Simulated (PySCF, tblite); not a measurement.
# C₃H₈OSeSi: geometry, infrared bands and NMR shifts

Aim: predict the infrared bands and NMR shifts of C₃H₈OSeSi (`C=C[Se][SiH2]OC`).

The runs use tblite 0.8.0 and PySCF 2.14.0, with density-fitted response routines of our own; the level of theory stands in each step. All values are computed, except where a source is named. Atoms are numbered from 0 throughout.

**1. The starting structure**

14 atoms, charge 0, multiplicity 1; geometry from: force field or distance geometry start.

Bonds of the start (Å): C0–C1 1.35, C1–Se2 1.91, Se2–Si3 2.27, Si3–O4 1.71, O4–C5 1.40, C0–H6 1.09, C0–H7 1.08, C1–H8 1.10, Si3–H9 1.48, Si3–H10 1.47, C5–H11 1.11, C5–H12 1.12, C5–H13 1.08.

**2. Relaxing the molecule with GFN2-xTB**

Job settings and geometry (Å):

```
{"job": {"kind": "relax", "xc": "GFN2-xTB", "basis": "xTB"}, "charge": 0, "multiplicity": 1}
C      3.731900    -0.045700    -0.266200
C      2.626200    -0.100300     0.509500
Se     1.155600     1.034400     0.056800
Si    -0.787700    -0.029600     0.571700
O     -2.051200     0.677700    -0.338600
C     -3.237800     0.194700     0.219400
H      3.652300     0.661500    -1.098400
H      4.608600    -0.647600    -0.069200
H      2.583600    -0.768900     1.379800
H     -1.048200     0.222800     2.009800
H     -0.693800    -1.487100     0.397900
H     -2.978000    -0.753100     0.736900
H     -3.582800     0.924900     0.993800
H     -3.979400     0.115900    -0.565300
```

Launch:

```console
$ OMP_NUM_THREADS=1 python probes_run.py task.json out
```

One launch serves the whole session: the jobs run in the order shown.

What it wrote:

```text
step      E/eV     max force
  0    -530.00345    2.539
  1    -530.16253    1.480
  2    -530.24744    1.317
  3    -530.29940    1.011
  4    -530.37282    0.448
  5    -530.39477    0.477
  6    -530.43933    0.420
  7    -530.46617    0.441
  8    -530.50008    0.434
  9    -530.52582    0.454
 10    -530.55084    0.409
 11    -530.57624    0.339
 12    -530.60252    0.386
 13    -530.62063    0.351
 14    -530.63668    0.388
 15    -530.65636    0.354
 16    -530.67086    0.287
 17    -530.67882    0.237
 18    -530.68329    0.165
 19    -530.68677    0.143
 20    -530.68971    0.106
 21    -530.69168    0.118
 22    -530.69300    0.110
 23    -530.69426    0.076
 24    -530.69557    0.084
 25    -530.69685    0.080
 26    -530.69801    0.087
 27    -530.69903    0.073
 28    -530.69995    0.080
 29    -530.70087    0.085
 30    -530.70179    0.101
 31    -530.70258    0.083
 32    -530.70309    0.053
 33    -530.70340    0.046
 34    -530.70365    0.039
 35    -530.70392    0.048
 36    -530.70421    0.042
 37    -530.70447    0.043
 38    -530.70467    0.040
 39    -530.70487    0.036
 40    -530.70513    0.043
 41    -530.70544    0.050
 42    -530.70578    0.047
 43    -530.70613    0.059
 44    -530.70658    0.064
 45    -530.70720    0.067
 46    -530.70792    0.077
 47    -530.70852    0.055
 48    -530.70890    0.045
 49    -530.70919    0.044
 50    -530.70951    0.055
 51    -530.70983    0.050
 52    -530.71008    0.037
 53    -530.71028    0.033
 54    -530.71047    0.044
 55    -530.71069    0.056
 56    -530.71092    0.044
 57    -530.71113    0.037
 58    -530.71129    0.032
 59    -530.71144    0.029
 60    -530.71160    0.038
 61    -530.71180    0.041
 62    -530.71206    0.051
 63    -530.71241    0.057
 64    -530.71288    0.067
 65    -530.71341    0.050
 66    -530.71397    0.062
 67    -530.71452    0.064
 68    -530.71514    0.084
 69    -530.71573    0.071
 70    -530.71631    0.056
 71    -530.71685    0.065
 72    -530.71761    0.089
 73    -530.71870    0.116
 74    -530.72047    0.090
 75    -530.72168    0.070
 76    -530.72173    0.145
 77    -530.72328    0.089
 78    -530.72380    0.038
 79    -530.72414    0.031
 80    -530.72455    0.044
 81    -530.72469    0.022
 82    -530.72480    0.019
 83    -530.72486    0.021
 84    -530.72490    0.020
 85    -530.72497    0.020
 86    -530.72506    0.029
 87    -530.72515    0.026
 88    -530.72521    0.016
 89    -530.72525    0.015
 90    -530.72530    0.022
 91    -530.72538    0.030
 92    -530.72554    0.035
 93    -530.72578    0.036
 94    -530.72606    0.039
 95    -530.72632    0.040
 96    -530.72655    0.037
 97    -530.72679    0.039
 98    -530.72695    0.039
 99    -530.72711    0.028
100    -530.72721    0.027
101    -530.72731    0.027
102    -530.72741    0.026
103    -530.72757    0.029
104    -530.72775    0.032
105    -530.72791    0.029
106    -530.72802    0.022
107    -530.72810    0.020
108    -530.72817    0.021
109    -530.72822    0.019
110    -530.72825    0.009
```

Step by step: (not every step is listed)

```
step  energy from step 0 (eV)  largest force (eV/Å)
   0                   0.0000                2.5386
   1                  -0.1591                1.4804
   2                  -0.2440                1.3172
   3                  -0.2959                1.0112
   4                  -0.3694                0.4479
   5                  -0.3913                0.4772
   6                  -0.4359                0.4202
   7                  -0.4627                0.4410
   8                  -0.4966                0.4337
  17                  -0.6754                0.2372
  26                  -0.6946                0.0867
  35                  -0.7005                0.0479
  44                  -0.7031                0.0639
  53                  -0.7068                0.0327
  62                  -0.7086                0.0507
  71                  -0.7134                0.0646
  80                  -0.7211                0.0437
  89                  -0.7218                0.0148
  98                  -0.7235                0.0387
 105                  -0.7245                0.0289
 106                  -0.7246                0.0223
 107                  -0.7246                0.0203
 108                  -0.7247                0.0208
 109                  -0.7248                0.0192
 110                  -0.7248                0.0093
```

Close pairs (by a distance rule), those that changed most:

```
   bond  before (Å)  after (Å)  change (Å)
 Si3–O4       1.710      1.610      -0.100
  C0–C1       1.352      1.322      -0.029
 C5–H12       1.119      1.092      -0.027
Se2–Si3       2.275      2.252      -0.022
 C5–H11       1.111      1.092      -0.019
  C0–H6       1.095      1.077      -0.018
  C1–H8       1.098      1.081      -0.017
 Si3–H9       1.483      1.467      -0.017
```

The next job starts from the end point, and lists it.

**3. Harmonic vibrations with GFN2-xTB**

Job settings and geometry (Å):

```
{"job": {"kind": "ir", "xc": "GFN2-xTB", "basis": "xTB"}, "charge": 0, "multiplicity": 1}
C      3.703612     0.068197    -0.123970
C      2.440448    -0.058107     0.246268
Se     0.970974     0.696139    -0.704025
Si    -0.626961    -0.194178     0.609664
O     -1.933743     0.431253    -0.093567
C     -3.258879     0.246009     0.290621
H      3.980836     0.614224    -1.009925
H      4.502184    -0.371635     0.449985
H      2.156960    -0.603672     1.135259
H     -0.477336     0.227002     2.006466
H     -0.618586    -1.660434     0.568029
H     -3.513700    -0.815667     0.303253
H     -3.431258     0.657273     1.287221
H     -3.895229     0.763123    -0.427394
```

What it wrote:

```text
mode    cm-1     km/mol
  1      26.9      0.04
  2      52.2      0.11
  3      77.5      0.24
  4      80.4      0.24
  5     117.2      2.99
  6     151.7      0.30
  7     228.0      9.15
  8     317.0      2.55
  9     429.1     20.26
 10     494.4     57.31
 11     533.2      1.95
 12     563.6      8.60
 13     584.8     50.39
 14     732.6    552.24
 15     796.7     73.49
 16     823.8    240.29
 17     855.9     13.62
 18     983.3     26.67
 19     992.9      3.40
 20    1135.8      2.63
 21    1138.0     57.82
 22    1168.8    220.68
 23    1234.3     56.90
 24    1374.6      5.81
 25    1420.6      0.00
 26    1482.2      6.67
 27    1488.0      2.00
 28    1633.0     71.36
 29    2194.4    338.92
 30    2232.4    145.97
 31    2961.1     35.59
 32    2973.2     42.82
 33    3002.9     19.17
 34    3040.3     22.77
 35    3092.4      6.69
 36    3124.1     24.85
```

The strongest bands and the atoms that carry them (share of the mass-weighted mode):

```
cm⁻¹  km/mol                                 atoms
 733   552.2           H10 43 %, H9 43 %, Si3 10 %
 797    73.5            Si3 32 %, O4 32 %, C5 21 %
 824   240.3                     H10 46 %, H9 45 %
1138    57.8  H13 30 %, C5 26 %, H11 20 %, O4 17 %
1169   220.7            O4 50 %, C5 26 %, H13 13 %
1633    71.4                      C0 49 %, C1 43 %
2194   338.9                     H10 50 %, H9 46 %
2232   146.0                     H9 51 %, H10 47 %
```

**4. NMR shieldings: PBE0/pcSseg-1**

The job, as its differences from that of step 3:

```diff
@@ -1,2 +1,2 @@
-{"job": {"kind": "ir", "xc": "GFN2-xTB", "basis": "xTB"}, "charge": 0, "multiplicity": 1}
+{"job": {"kind": "nmr", "xc": "PBE0", "basis": "pcSseg-1"}, "charge": 0, "multiplicity": 1}
 C      3.703612     0.068197    -0.123970
```

Level: GIAO PBE0/pcSseg-1 NMR shielding, non-relativistic, gas phase.

What it wrote:

```text
coarse grid: 54240 points
cycle   1  E = -2884.3952280801  dE = -3.411e-01  |g| = 9.362e-01  |ddm| = 3.501e+00
cycle   2  E = -2884.2685799405  dE =  1.266e-01  |g| = 1.127e+00  |ddm| = 1.426e+00
cycle   3  E = -2884.4812272131  dE = -2.126e-01  |g| = 2.476e-01  |ddm| = 1.107e+00
cycle   4  E = -2884.4914008823  dE = -1.017e-02  |g| = 5.227e-02  |ddm| = 1.844e-01
cycle   5  E = -2884.4917564481  dE = -3.556e-04  |g| = 2.311e-02  |ddm| = 5.637e-02
cycle   6  E = -2884.4918988575  dE = -1.424e-04  |g| = 4.605e-03  |ddm| = 2.304e-02
cycle   7  E = -2884.4919027092  dE = -3.852e-06  |g| = 2.064e-03  |ddm| = 5.200e-03
final grid: 112808 points
cycle   8  E = -2884.4918950797  dE =  1.843e-06  |g| = 3.381e-03  |ddm| = 5.542e-03
cycle   9  E = -2884.4918898140  dE =  5.266e-06  |g| = 5.630e-03  |ddm| = 8.209e-03
cycle  10  E = -2884.4918981750  dE = -8.361e-06  |g| = 3.604e-04  |ddm| = 4.887e-03
cycle  11  E = -2884.4918982116  dE = -3.656e-08  |g| = 4.396e-05  |ddm| = 3.546e-04
cycle  12  E = -2884.4918982119  dE = -2.919e-10  |g| = 9.563e-06  |ddm| = 3.629e-05
converged SCF energy = -2884.4918982119

GIAO shielding tensors (ppm)
atom      isotropic    diamagn.    paramagn.     s11        s22        s33       span
  0 C       60.525     251.553    -191.028    -60.691     81.720    160.546    221.238
  1 C       52.151     259.126    -206.975    -59.607     52.093    163.967    223.574
  2 Se    1863.033    3003.125   -1140.092   1300.039   1740.172   2548.889   1248.850
  3 Si     353.005     880.940    -527.935    311.646    316.095    431.273    119.627
  4 O      341.789     399.885     -58.097    303.056    360.513    361.797     58.741
  5 C      132.634     240.046    -107.412    104.904    106.705    186.292     81.388
  6 H       25.965      30.714      -4.750     22.015     24.113     31.766      9.751
  7 H       25.748      27.888      -2.140     21.613     24.710     30.923      9.310
  8 H       25.554      32.217      -6.662     21.411     23.851     31.402      9.991
  9 H       26.035      30.356      -4.321     22.465     24.740     30.899      8.435
 10 H       26.033      30.536      -4.503     22.424     24.721     30.954      8.530
 11 H       27.996      27.332       0.663     23.810     25.570     34.608     10.798
 12 H       27.947      27.042       0.906     23.728     25.541     34.573     10.845
 13 H       27.655      26.775       0.880     23.185     25.373     34.406     11.221
```

Wall time 21 s (1 thread of Arm Neoverse V2, shared host); peak memory 0.77 GiB.

The references, computed at this level on geometries of the same kind, shield at (ppm): ¹H TMS 31.72, ¹³C TMS 186.9, ²⁹Si TMS 349.2, ¹⁷O H2O 336.1, ⁷⁷Se Me2Se 1758. Their shielding less the atom's gives the shift. The references are single molecules in the gas phase, so shifts against H2O, NH3, PH3, H3PO4 or CFCl3 are not on the usual liquid scales and can be off by tens of ppm. Atoms listed in one row are averaged.

```
        atoms                              environment  σ (ppm)  δ (ppm)
           C1                                alkene CH     52.2    134.8
           C0                     terminal =CH2 carbon     60.5    126.4
           C5                methyl carbon bonded to O    132.6     54.3
           H8                 hydrogen on an alkene CH    25.55     6.16
           H7       hydrogen on a terminal =CH2 carbon    25.75     5.97
           H6       hydrogen on a terminal =CH2 carbon    25.96     5.75
      H9, H10    hydrogen on a silicon bonded to O, Se    26.03     5.68
H11, H12, H13  hydrogen on a methyl carbon bonded to O    27.87     3.85
          Se2                 selenium bonded to C, Si     1863     -105
          Si3             silicon bonded to O, Se, 2 H    353.0     -3.8
           O4                   oxygen bonded to C, Si    341.8     -5.7
```

Charges from the same density, by scheme (e):

```
atoms  Mulliken    IAO  Hirshfeld  ESP fit
   C0     -0.12  -0.33      -0.11    -0.46
   C1     -0.33  -0.27      -0.08    -0.15
  Se2     -0.24  -0.03      -0.02    -0.12
  Si3      0.81   0.90       0.35     0.14
   O4     -0.63  -0.64      -0.23    -0.15
   C5     -0.01  -0.20      -0.03    -0.22
```

Mayer bond orders: C0–C1 1.93, C1–Se2 1.06, Se2–Si3 0.93, Si3–O4 1.00, O4–C5 0.89.

**5. Summary of results**

| quantity | value |
| --- | --- |
| strongest single infrared mode (GFN2-xTB) | 733 cm⁻¹, 552 km/mol |
| zero-point energy (GFN2-xTB) | 62.2 kcal/mol |
| ¹³C shifts against TMS (PBE0/pcSseg-1) | 134.8, 126.4, 54.3 ppm |
| ¹H shifts against TMS (PBE0/pcSseg-1, means over atoms taken as alike) | 6.16, 5.97, 5.75, 5.68, 3.85 ppm |
| ⁷⁷Se shifts against Me2Se (PBE0/pcSseg-1) | -105 ppm |
| ²⁹Si shifts against TMS (PBE0/pcSseg-1) | -3.8 ppm |
| ¹⁷O shifts against H2O (PBE0/pcSseg-1) | -5.7 ppm |

What this shows: Over 110 steps the energy fell by 0.725 eV; of the close pairs, Si3–O4 changed most, 1.710 to 1.610 Å. No mode is imaginary among the 36: a minimum at this level. The strongest single mode, at 733 cm⁻¹, moves mainly H10 and H9. Unscaled tight-binding wavenumbers are off by several per cent, some by more. Its intensities can rank the bands wrongly. The most deshielded carbon is C1 (alkene CH), at 134.8 ppm: the olefinic region. The most deshielded hydrogen is H8 (hydrogen on an alkene CH), at 6.16 ppm: attached to an sp2 carbon and in the plane of the double bond. At PBE0/pcSseg-1: Shielding is most anisotropic at Se2 (span 1249 ppm, paramagnetic term -1140 ppm). Spin-orbit coupling is left out, which matters for shieldings and couplings at and beside the heavy atoms.
